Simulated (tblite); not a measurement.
# A workflow on C2H7BFNOSi (SMILES N[Si](O)(F)C1BC1)

We compute a geometry optimisation (GFN2-xTB), then vibrational wavenumbers, then the polarisability, then a short trajectory (GFN2-xTB) of C2H7BFNOSi. 

The results are computed with tblite 0.8.0.

5 further runs of the same task are left out: 5 set aside as unsound or not needed.

## (1) The structure to begin with

The species is C2H7BFNOSi (14 atoms), meant as a singlet with charge 0. As SMILES, `N[Si](O)(F)C1BC1`. Geometry: a rough force-field guess. This is one conformer, not always the lowest. The run starts from this shape.

Bond lengths: N1–Si2 1.842 Å, Si2–O3 1.709 Å, Si2–F4 1.625 Å, Si2–C5 1.877 Å, C5–B6 1.608 Å, C5–C7 1.468 Å, B6–C7 1.606 Å, N1–H8 1.018 Å, N1–H9 1.030 Å, O3–H10 1.038 Å, C5–H11 1.114 Å, B6–H12 1.166 Å, C7–H13 1.186 Å, C7–H14 1.095 Å. Some angles: N1–Si2–O3 109.1°, N1–Si2–F4 110.4°, N1–Si2–C5 108.3°, O3–Si2–F4 109.7°, O3–Si2–C5 110.4°, F4–Si2–C5 108.9°, Si2–C5–B6 113.8°, Si2–C5–C7 116.8°, B6–C5–C7 62.8°, C5–B6–C7 54.4°.

## (2) A structure relaxation at GFN2-xTB (run 1)

The input, start.xyz:

```xyz
14

N      0.294400    -2.255300    -0.532600
Si    -0.571200    -0.798500     0.188800
O     -0.931900    -1.117500     1.828800
F     -1.945100    -0.497100    -0.624700
C      0.561200     0.691900     0.046000
B      0.450900     1.456600    -1.364000
C     -0.080200     2.012400     0.046600
H      1.154700    -2.362400     0.001300
H     -0.373500    -3.015900    -0.342600
H     -0.008200    -1.266000     2.277300
H      1.577400     0.673600     0.501700
H      0.656600     1.520000    -2.509500
H     -1.265400     2.054600     0.070800
H      0.467300     2.874300     0.440900
```

The input, run.py:

```python
"""GFN2-xTB geometry optimisation with ASE"""
import json
import numpy as np
from ase.io import read
from tblite.ase import TBLite
from ase.units import kJ, mol as mol_
from ase.units import Debye
from ase.optimize import BFGS

molecule = read("start.xyz")
start = molecule.get_positions()

molecule.calc = TBLite(method="GFN2-xTB", multiplicity=1, accuracy=0.1, verbosity=0)
opt = BFGS(molecule, trajectory="opt.traj", logfile="-")
done = opt.run(fmax=0.005, steps=500)
print("converged:", done, "after", opt.nsteps, "steps")
print(f"Energy: {molecule.get_potential_energy() / (kJ / mol_):.6f} kJ/mol")
print(f"Dipole: {np.linalg.norm(molecule.get_dipole_moment()) / Debye:.4f} D")
print("Charges:", np.round(molecule.get_charges(), 4))
print("Final positions (angstrom):")
for a in molecule:
    print(f"{a.symbol:<2} {a.x:12.6f} {a.y:12.6f} {a.z:12.6f}")
print(f"largest displacement {np.linalg.norm(molecule.positions - start, axis=1).max():.4f} angstrom")
json.dump(dict(energy=molecule.get_potential_energy(), forces=molecule.get_forces().tolist(), dipole=molecule.get_dipole_moment().tolist(), charges=molecule.get_charges().tolist(),
               symbols=molecule.get_chemical_symbols(), start=start.tolist(), final=molecule.positions.tolist(), success=bool(done)), open("results.json", "w"))
```

The run is started by

```sh
$ python run.py
```

Standard output:

```text
Step     Time          Energy          fmax
BFGS:    0 hh:mm:ss     -613.706192        3.525866
BFGS:    1 hh:mm:ss     -614.268248        1.652068
BFGS:    2 hh:mm:ss     -614.508365        1.175190
BFGS:    3 hh:mm:ss     -614.591538        0.738228
BFGS:    4 hh:mm:ss     -614.633222        0.452365
BFGS:    5 hh:mm:ss     -614.651142        0.528728
BFGS:    6 hh:mm:ss     -614.687146        0.572894
BFGS:    7 hh:mm:ss     -614.711544        0.613277
BFGS:    8 hh:mm:ss     -614.738992        0.400494
BFGS:    9 hh:mm:ss     -614.754714        0.367052
BFGS:   10 hh:mm:ss     -614.767438        0.396282
BFGS:   11 hh:mm:ss     -614.781548        0.339543
BFGS:   12 hh:mm:ss     -614.797651        0.372597
BFGS:   13 hh:mm:ss     -614.808427        0.286216
BFGS:   14 hh:mm:ss     -614.813559        0.163839
BFGS:   15 hh:mm:ss     -614.816642        0.149049
BFGS:   16 hh:mm:ss     -614.819979        0.164497
BFGS:   17 hh:mm:ss     -614.823205        0.145442
BFGS:   18 hh:mm:ss     -614.825562        0.110829
BFGS:   19 hh:mm:ss     -614.827065        0.093186
BFGS:   20 hh:mm:ss     -614.828103        0.075693
BFGS:   21 hh:mm:ss     -614.828997        0.079625
BFGS:   22 hh:mm:ss     -614.829821        0.069845
BFGS:   23 hh:mm:ss     -614.830499        0.072420
BFGS:   24 hh:mm:ss     -614.831100        0.062470
BFGS:   25 hh:mm:ss     -614.831713        0.063655
BFGS:   26 hh:mm:ss     -614.832361        0.056992
BFGS:   27 hh:mm:ss     -614.832883        0.055177
BFGS:   28 hh:mm:ss     -614.833415        0.047766
BFGS:   29 hh:mm:ss     -614.834026        0.073125
BFGS:   30 hh:mm:ss     -614.834848        0.106072
BFGS:   31 hh:mm:ss     -614.835816        0.113715
BFGS:   32 hh:mm:ss     -614.836745        0.084872
BFGS:   33 hh:mm:ss     -614.837518        0.059409
BFGS:   34 hh:mm:ss     -614.838091        0.060508
BFGS:   35 hh:mm:ss     -614.838560        0.048942
BFGS:   36 hh:mm:ss     -614.839060        0.058685
BFGS:   37 hh:mm:ss     -614.839630        0.059320
BFGS:   38 hh:mm:ss     -614.840310        0.059479
BFGS:   39 hh:mm:ss     -614.841049        0.059753
BFGS:   40 hh:mm:ss     -614.841629        0.160540
BFGS:   41 hh:mm:ss     -614.842124        0.098452
BFGS:   42 hh:mm:ss     -614.842822        0.056886
BFGS:   43 hh:mm:ss     -614.843585        0.049188
BFGS:   44 hh:mm:ss     -614.844097        0.071197
BFGS:   45 hh:mm:ss     -614.844694        0.060696
BFGS:   46 hh:mm:ss     -614.845209        0.118210
BFGS:   47 hh:mm:ss     -614.845898        0.152483
BFGS:   48 hh:mm:ss     -614.846931        0.145114
BFGS:   49 hh:mm:ss     -614.847988        0.089593
BFGS:   50 hh:mm:ss     -614.848578        0.068670
BFGS:   51 hh:mm:ss     -614.848641        0.145517
BFGS:   52 hh:mm:ss     -614.848997        0.046244
BFGS:   53 hh:mm:ss     -614.849166        0.049253
BFGS:   54 hh:mm:ss     -614.849518        0.031134
BFGS:   55 hh:mm:ss     -614.849710        0.051927
BFGS:   56 hh:mm:ss     -614.849878        0.037507
BFGS:   57 hh:mm:ss     -614.850005        0.028351
BFGS:   58 hh:mm:ss     -614.850170        0.035340
BFGS:   59 hh:mm:ss     -614.850373        0.047115
BFGS:   60 hh:mm:ss     -614.850589        0.053253
BFGS:   61 hh:mm:ss     -614.850746        0.043800
BFGS:   62 hh:mm:ss     -614.850868        0.026853
BFGS:   63 hh:mm:ss     -614.850952        0.029637
BFGS:   64 hh:mm:ss     -614.851082        0.044576
BFGS:   65 hh:mm:ss     -614.851247        0.050346
BFGS:   66 hh:mm:ss     -614.851410        0.034899
BFGS:   67 hh:mm:ss     -614.851569        0.031880
BFGS:   68 hh:mm:ss     -614.851762        0.033263
BFGS:   69 hh:mm:ss     -614.852007        0.054448
BFGS:   70 hh:mm:ss     -614.852218        0.101836
BFGS:   71 hh:mm:ss     -614.851115        0.288643
BFGS:   72 hh:mm:ss     -614.852660        0.080321
BFGS:   73 hh:mm:ss     -614.852877        0.046969
BFGS:   74 hh:mm:ss     -614.853444        0.083168
BFGS:   75 hh:mm:ss     -614.850694        0.565989
BFGS:   76 hh:mm:ss     -614.854216        0.049305
BFGS:   77 hh:mm:ss     -614.854618        0.053327
BFGS:   78 hh:mm:ss     -614.836126        1.142731
BFGS:   79 hh:mm:ss     -614.855266        0.053037
BFGS:   80 hh:mm:ss     -614.855790        0.057448
BFGS:   81 hh:mm:ss     -614.838234        1.230391
BFGS:   82 hh:mm:ss     -614.856677        0.046025
BFGS:   83 hh:mm:ss     -614.857470        0.052160
BFGS:   84 hh:mm:ss     -614.820122        1.728126
BFGS:   85 hh:mm:ss     -614.858221        0.067078
BFGS:   86 hh:mm:ss     -614.858871        0.094134
BFGS:   87 hh:mm:ss     -614.807193        1.997327
BFGS:   88 hh:mm:ss     -614.859515        0.114736
BFGS:   89 hh:mm:ss     -614.860040        0.143850
BFGS:   90 hh:mm:ss     -614.853611        1.045268
BFGS:   91 hh:mm:ss     -614.860969        0.200829
BFGS:   92 hh:mm:ss     -614.861448        0.254991
BFGS:   93 hh:mm:ss     -614.861781        0.474097
BFGS:   94 hh:mm:ss     -614.862066        0.356901
BFGS:   95 hh:mm:ss     -614.862254        0.338619
BFGS:   96 hh:mm:ss     -614.864279        0.225021
BFGS:   97 hh:mm:ss     -614.866340        0.314758
BFGS:   98 hh:mm:ss     -614.830952        1.340090
BFGS:   99 hh:mm:ss     -614.868844        0.251578
BFGS:  100 hh:mm:ss     -614.871326        0.256096
BFGS:  101 hh:mm:ss     -614.847542        1.841182
BFGS:  102 hh:mm:ss     -614.880518        0.466798
BFGS:  103 hh:mm:ss     -614.888978        0.277503
BFGS:  104 hh:mm:ss     -614.818954        2.431428
BFGS:  105 hh:mm:ss     -614.897633        0.285751
BFGS:  106 hh:mm:ss     -614.903434        0.271248
BFGS:  107 hh:mm:ss     -614.886551        1.674232
BFGS:  108 hh:mm:ss     -614.913107        0.253142
BFGS:  109 hh:mm:ss     -614.916677        0.321705
BFGS:  110 hh:mm:ss     -614.921277        0.570967
BFGS:  111 hh:mm:ss     -614.923531        0.361426
BFGS:  112 hh:mm:ss     -614.926523        0.263282
BFGS:  113 hh:mm:ss     -614.927958        0.256703
BFGS:  114 hh:mm:ss     -614.930151        0.200357
BFGS:  115 hh:mm:ss     -614.931054        0.148977
BFGS:  116 hh:mm:ss     -614.931767        0.109687
BFGS:  117 hh:mm:ss     -614.932269        0.087996
BFGS:  118 hh:mm:ss     -614.932957        0.091365
BFGS:  119 hh:mm:ss     -614.933766        0.080040
BFGS:  120 hh:mm:ss     -614.934425        0.043829
BFGS:  121 hh:mm:ss     -614.934708        0.042670
BFGS:  122 hh:mm:ss     -614.934811        0.053714
BFGS:  123 hh:mm:ss     -614.934896        0.075721
BFGS:  124 hh:mm:ss     -614.935037        0.072663
BFGS:  125 hh:mm:ss     -614.935408        0.072861
BFGS:  126 hh:mm:ss     -614.935853        0.053894
BFGS:  127 hh:mm:ss     -614.936206        0.047776
BFGS:  128 hh:mm:ss     -614.936399        0.041747
BFGS:  129 hh:mm:ss     -614.936488        0.038428
BFGS:  130 hh:mm:ss     -614.936564        0.043214
BFGS:  131 hh:mm:ss     -614.936634        0.034375
BFGS:  132 hh:mm:ss     -614.936723        0.042038
BFGS:  133 hh:mm:ss     -614.936868        0.047558
BFGS:  134 hh:mm:ss     -614.937080        0.041796
BFGS:  135 hh:mm:ss     -614.937291        0.026207
BFGS:  136 hh:mm:ss     -614.937409        0.023732
BFGS:  137 hh:mm:ss     -614.937464        0.025960
BFGS:  138 hh:mm:ss     -614.937508        0.023535
BFGS:  139 hh:mm:ss     -614.937556        0.016942
BFGS:  140 hh:mm:ss     -614.937607        0.018797
BFGS:  141 hh:mm:ss     -614.937659        0.029899
BFGS:  142 hh:mm:ss     -614.937720        0.033863
BFGS:  143 hh:mm:ss     -614.937787        0.026909
BFGS:  144 hh:mm:ss     -614.937834        0.012914
BFGS:  145 hh:mm:ss     -614.937849        0.005592
BFGS:  146 hh:mm:ss     -614.937853        0.005232
BFGS:  147 hh:mm:ss     -614.937855        0.007023
BFGS:  148 hh:mm:ss     -614.937862        0.010393
BFGS:  149 hh:mm:ss     -614.937877        0.014668
BFGS:  150 hh:mm:ss     -614.937909        0.018855
BFGS:  151 hh:mm:ss     -614.937956        0.018946
BFGS:  152 hh:mm:ss     -614.937998        0.012178
BFGS:  153 hh:mm:ss     -614.938017        0.007373
BFGS:  154 hh:mm:ss     -614.938024        0.006981
BFGS:  155 hh:mm:ss     -614.938032        0.006710
BFGS:  156 hh:mm:ss     -614.938048        0.011030
BFGS:  157 hh:mm:ss     -614.938068        0.014051
BFGS:  158 hh:mm:ss     -614.938083        0.013279
BFGS:  159 hh:mm:ss     -614.938089        0.009685
BFGS:  160 hh:mm:ss     -614.938091        0.007627
BFGS:  161 hh:mm:ss     -614.938094        0.005477
BFGS:  162 hh:mm:ss     -614.938103        0.006862
BFGS:  163 hh:mm:ss     -614.938125        0.010786
BFGS:  164 hh:mm:ss     -614.938163        0.014209
BFGS:  165 hh:mm:ss     -614.938213        0.014240
BFGS:  166 hh:mm:ss     -614.938250        0.011862
BFGS:  167 hh:mm:ss     -614.938266        0.009556
BFGS:  168 hh:mm:ss     -614.938273        0.008668
BFGS:  169 hh:mm:ss     -614.938283        0.008840
BFGS:  170 hh:mm:ss     -614.938304        0.012702
BFGS:  171 hh:mm:ss     -614.938347        0.018309
BFGS:  172 hh:mm:ss     -614.938424        0.022846
BFGS:  173 hh:mm:ss     -614.938515        0.021326
BFGS:  174 hh:mm:ss     -614.938571        0.012499
BFGS:  175 hh:mm:ss     -614.938587        0.020251
BFGS:  176 hh:mm:ss     -614.938592        0.012797
BFGS:  177 hh:mm:ss     -614.938595        0.013160
BFGS:  178 hh:mm:ss     -614.938599        0.013641
BFGS:  179 hh:mm:ss     -614.938603        0.014150
BFGS:  180 hh:mm:ss     -614.938610        0.014697
BFGS:  181 hh:mm:ss     -614.938621        0.016201
BFGS:  182 hh:mm:ss     -614.938646        0.030038
BFGS:  183 hh:mm:ss     -614.938702        0.051257
BFGS:  184 hh:mm:ss     -614.938816        0.076536
BFGS:  185 hh:mm:ss     -614.938995        0.096606
BFGS:  186 hh:mm:ss     -614.939220        0.082319
BFGS:  187 hh:mm:ss     -614.939432        0.030964
BFGS:  188 hh:mm:ss     -614.939458        0.033410
BFGS:  189 hh:mm:ss     -614.939523        0.032701
BFGS:  190 hh:mm:ss     -614.939553        0.010896
BFGS:  191 hh:mm:ss     -614.939573        0.007098
BFGS:  192 hh:mm:ss     -614.939590        0.008182
BFGS:  193 hh:mm:ss     -614.939600        0.005829
BFGS:  194 hh:mm:ss     -614.939604        0.002651
converged: True after 194 steps
Energy: -59332.652348 kJ/mol
Dipole: 2.9874 D
Charges: [-0.4207  0.6341 -0.4602 -0.2879 -0.2007  0.2406 -0.1454  0.1596  0.1582
  0.3109  0.0266 -0.0702  0.0298  0.0252]
Final positions (angstrom):
N      0.472834    -2.293344    -0.006063
Si    -0.471035    -0.863610     0.149070
O     -1.251959    -0.867703     1.571327
F     -1.744543    -0.819764    -0.848979
C      0.618807     0.622440    -0.180772
B      0.336464     1.590763    -1.333792
C      0.018000     2.012457     0.101891
H      1.062646    -2.398916    -0.813756
H      0.030717    -3.172203     0.210092
H     -0.762179    -0.893994     2.387090
H      1.643659     0.480669     0.142167
H      0.392272     1.823805    -2.461915
H     -0.998233     2.031708     0.473254
H      0.639549     2.718392     0.639185
largest displacement 0.8479 angstrom
```

Wall time 6.7 s (1 thread of Intel Xeon at 2.50GHz (Skylake/Cascade Lake), shared host); peak memory 0.089 GiB.

Step by step:

```tsv
step	energy from the first frame kept (eV)	largest force (eV/Å)
0	0.0000	3.5259
8	-1.0328	0.4005
16	-1.1138	0.1645
24	-1.1249	0.0625
32	-1.1306	0.0849
40	-1.1354	0.1605
48	-1.1407	0.1451
56	-1.1437	0.0375
64	-1.1449	0.0446
72	-1.1465	0.0803
80	-1.1496	0.0575
88	-1.1533	0.1147
96	-1.1581	0.2250
104	-1.1128	2.4314
112	-1.2203	0.2633
120	-1.2282	0.0438
128	-1.2302	0.0417
136	-1.2312	0.0237
144	-1.2316	0.0129
152	-1.2318	0.0122
160	-1.2319	0.0076
168	-1.2321	0.0087
176	-1.2324	0.0128
184	-1.2326	0.0765
192	-1.2334	0.0082
194	-1.2334	0.0027
```

After the run. Bond lengths: N1–Si2 1.720 Å, Si2–O3 1.623 Å, Si2–F4 1.619 Å, Si2–C5 1.872 Å, C5–B6 1.532 Å, C5–C7 1.540 Å, B6–C7 1.530 Å, N1–H8 1.006 Å, N1–H9 1.007 Å, O3–H10 0.952 Å, C5–H11 1.084 Å, B6–H12 1.153 Å, C7–H13 1.082 Å, C7–H14 1.083 Å. Some angles: N1–Si2–O3 109.9°, N1–Si2–F4 113.5°, N1–Si2–C5 108.9°, O3–Si2–F4 99.3°, O3–Si2–C5 115.9°, F4–Si2–C5 109.1°, Si2–C5–B6 121.8°, Si2–C5–C7 117.2°, B6–C5–C7 59.7°, C5–B6–C7 60.4°.

## (3) The harmonic vibrations at GFN2-xTB (run 2)

The input, molecule.xyz:

```xyz
14

N      0.472834    -2.293344    -0.006063
Si    -0.471035    -0.863610     0.149070
O     -1.251959    -0.867703     1.571327
F     -1.744543    -0.819764    -0.848979
C      0.618807     0.622440    -0.180772
B      0.336464     1.590763    -1.333792
C      0.018000     2.012457     0.101891
H      1.062646    -2.398916    -0.813756
H      0.030717    -3.172203     0.210092
H     -0.762179    -0.893994     2.387090
H      1.643659     0.480669     0.142167
H      0.392272     1.823805    -2.461915
H     -0.998233     2.031708     0.473254
H      0.639549     2.718392     0.639185
```

The input, xtb_job.py:

```python
import json
import numpy as np
from ase.io import read
from tblite.ase import TBLite
from ase.units import kcal, mol as mol_
from ase.units import Debye
from ase.vibrations import Infrared
from ase.thermochemistry import IdealGasThermo

atoms = read("molecule.xyz")
start = atoms.get_positions()

atoms.calc = TBLite(method="GFN2-xTB", accuracy=0.01, verbosity=0)
print(f"Potential energy: {atoms.get_potential_energy() / (kcal / mol_):.6f} kcal/mol")
print(f"Dipole: {np.linalg.norm(atoms.get_dipole_moment()) / Debye:.4f} D")
for a, q in zip(atoms, atoms.get_charges()):
    print(f"{a.symbol}{a.index + 1} {q:+.4f}")
vib = Infrared(atoms, delta=0.01, nfree=2)
vib.run()
vib.summary()
nvib = 3 * len(atoms) - 6
keep = np.sort(np.argsort(np.abs(vib.get_energies()))[-nvib:])  # drop translations and rotations, keep imaginary modes
hnu = vib.get_energies()[keep]
thermo = IdealGasThermo(vib_energies=hnu, potentialenergy=atoms.get_potential_energy(), atoms=atoms, geometry="nonlinear",
                        symmetrynumber=1, spin=0.0, ignore_imag_modes=True)
G = thermo.get_gibbs_energy(temperature=273.15, pressure=101325.0)
H, S = thermo.get_enthalpy(273.15, verbose=False), thermo.get_entropy(273.15, 101325.0, verbose=False)
json.dump(dict(energy=atoms.get_potential_energy(), forces=atoms.get_forces().tolist(), dipole=atoms.get_dipole_moment().tolist(), charges=atoms.get_charges().tolist(),
               symbols=atoms.get_chemical_symbols(), start=start.tolist(), final=atoms.positions.tolist(), hnu=[[e.real, e.imag] for e in hnu], G=G, H=H, S=S, zpe=thermo.get_ZPE_correction(), intensities=vib.intensities[keep].tolist()), open("results.json", "w"))
```

The run is started by

```sh
$ python xtb_job.py
```

Standard output:

```text
Potential energy: -14180.844251 kcal/mol
Dipole: 2.9874 D
N1 -0.4207
Si2 +0.6341
O3 -0.4602
F4 -0.2879
C5 -0.2007
B6 +0.2406
C7 -0.1454
H8 +0.1596
H9 +0.1582
H10 +0.3109
H11 +0.0266
H12 -0.0702
H13 +0.0298
H14 +0.0252
-------------------------------------
 Mode    Frequency        Intensity
  #    meV     cm^-1   (D/Å)^2 amu^-1
-------------------------------------
  0    0.8i      6.4i     0.0527
  1    0.6i      4.5i     0.0238
  2    0.1i      0.7i     0.0015
  3    0.0i      0.0i     0.0000
  4    0.0       0.2      0.0000
  5    0.2       1.5      0.0068
  6    2.8      22.5      0.0076
  7   15.3     123.1      0.1369
  8   16.2     131.0      0.0177
  9   23.7     191.3      0.2152
 10   24.7     199.3      0.8252
 11   26.6     214.8      0.1121
 12   31.8     256.2      2.1487
 13   34.1     275.2      0.2134
 14   35.0     282.6      0.8144
 15   42.5     342.9      1.4555
 16   59.2     477.7      0.9750
 17   68.4     551.9      4.8215
 18   79.5     641.2      0.0835
 19   88.3     712.1      0.0676
 20   92.8     748.8      0.9583
 21   95.8     772.8      3.0361
 22   99.7     803.9      1.2144
 23  103.9     837.8      6.3415
 24  110.3     889.5      4.6058
 25  112.5     907.1      2.1773
 26  113.4     914.9      1.2814
 27  118.0     951.4      7.4947
 28  122.9     991.1      3.0353
 29  125.2    1010.0      1.9001
 30  132.3    1067.1      0.5543
 31  147.5    1189.3      0.3563
 32  162.5    1310.3      1.6954
 33  179.0    1443.8      0.2899
 34  188.6    1521.2      1.4139
 35  344.8    2781.4      2.7643
 36  374.3    3019.1      0.6953
 37  376.9    3039.9      1.1207
 38  378.8    3055.1      0.6914
 39  431.8    3483.1      0.0210
 40  437.2    3526.6      0.0559
 41  459.1    3702.5      0.7457
-------------------------------------
Zero-point energy: 2.628 eV
Static dipole moment: 2.987 D
Maximum force on atom in `equilibrium`: 0.0026 eV/Å

Enthalpy components at T = 273.15 K:
===============================
Enthalpy components at T = 273.15 K:
===============================
E_pot               -614.940 eV
E_ZPE                  2.628 eV
Cv_trans (0->T)        0.035 eV
Cv_rot (0->T)          0.035 eV
Cv_vib (0->T)          0.161 eV
-------------------------------
U                   -612.080 eV
===============================
(C_v -> C_p)           0.024 eV
-------------------------------
H                   -612.056 eV
===============================

Entropy components at T = 273.15 K and P = 101325.0 Pa:
=================================================
{"":15s}{"S":13s}     {"T*S:13s}
S_trans (1 bar)    0.0017271 eV/K        0.472 eV
S_rot              0.0012046 eV/K        0.329 eV
S_elec             0.0000000 eV/K        0.000 eV
S_vib              0.0011268 eV/K        0.308 eV
S (1 bar -> P)    -0.0000011 eV/K       -0.000 eV
-------------------------------------------------
S                  0.0040574 eV/K        1.108 eV
=================================================

Free energy components at T = 273.15 K and P = 101325.0 Pa:
=======================
    H       -612.056 eV
 -T*S         -1.108 eV
-----------------------
    G       -613.165 eV
=======================
```

Run time: 10 s. Hardware: 1 thread of Intel Xeon at 2.50GHz (Skylake/Cascade Lake), shared host; peak memory 0.11 GiB.

## (4) The polarisability at GFN2-xTB (run 3)

Changes to molecule.xyz since step 3:

```diff
@@ -1,3 +1,3 @@
 14
-
+start geometry
 N      0.472834    -2.293344    -0.006063
```

The input, script.py:

```python
import json
import numpy as np
from tblite.interface import Calculator
from tblite.library import ffi
from tblite.interface import symbols_to_numbers

symbols = list(map(str, np.loadtxt("molecule.xyz", skiprows=2, usecols=0, dtype=str, ndmin=1)))
numbers = np.array(symbols_to_numbers(symbols))
positions = np.loadtxt("molecule.xyz", skiprows=2, usecols=(1, 2, 3), ndmin=2) / 0.52917721

def dipole(field):
    calc = Calculator("GFN2-xTB", numbers, positions, charge=0, uhf=0)
    calc.set("verbosity", 0)
    calc.set("accuracy", 0.01)
    calc.add("electric-field", ffi.new("double[3]", list(field)))
    return calc.singlepoint()

F = 0.0005  # field step, atomic units
sp = dipole([0.0, 0.0, 0.0])
alpha = np.array([(dipole(F * v).get('dipole') - dipole(-F * v).get('dipole')) / (2 * F) for v in np.eye(3)])
print(f"E = {sp.get('energy'):.8f} Eh")
print("polarizability tensor (bohr^3)")
for row in alpha:
    print("".join(f"{v:12.4f}" for v in row))
w = np.linalg.eigvalsh((alpha + alpha.T) / 2)
print("principal values", np.round(w, 3), " isotropic %.3f" % w.mean())
out = {k: np.asarray(sp.get(k)).tolist() for k in ("energy", "gradient", "charges", "dipole", "orbital-energies", "orbital-occupations")}
out.update(symbols=symbols, positions=(positions * 0.529177210903).tolist(), alpha=alpha.tolist())
json.dump(out, open("results.json", "w"))
```

The run is started by

```sh
$ python script.py
```

Standard output:

```text
E = -22.59861379 Eh
polarizability tensor (bohr^3)
     38.8697      0.4280     -2.7368
      0.4281     52.9385     -2.9695
     -2.7368     -2.9693     42.7092
principal values [37.378 43.313 53.826]  isotropic 44.839
```

Wall time 0.99 s (1 thread of Intel Xeon at 2.50GHz (Skylake/Cascade Lake), shared host); peak memory 0.11 GiB.

(Part 1 of 2 ends here.)
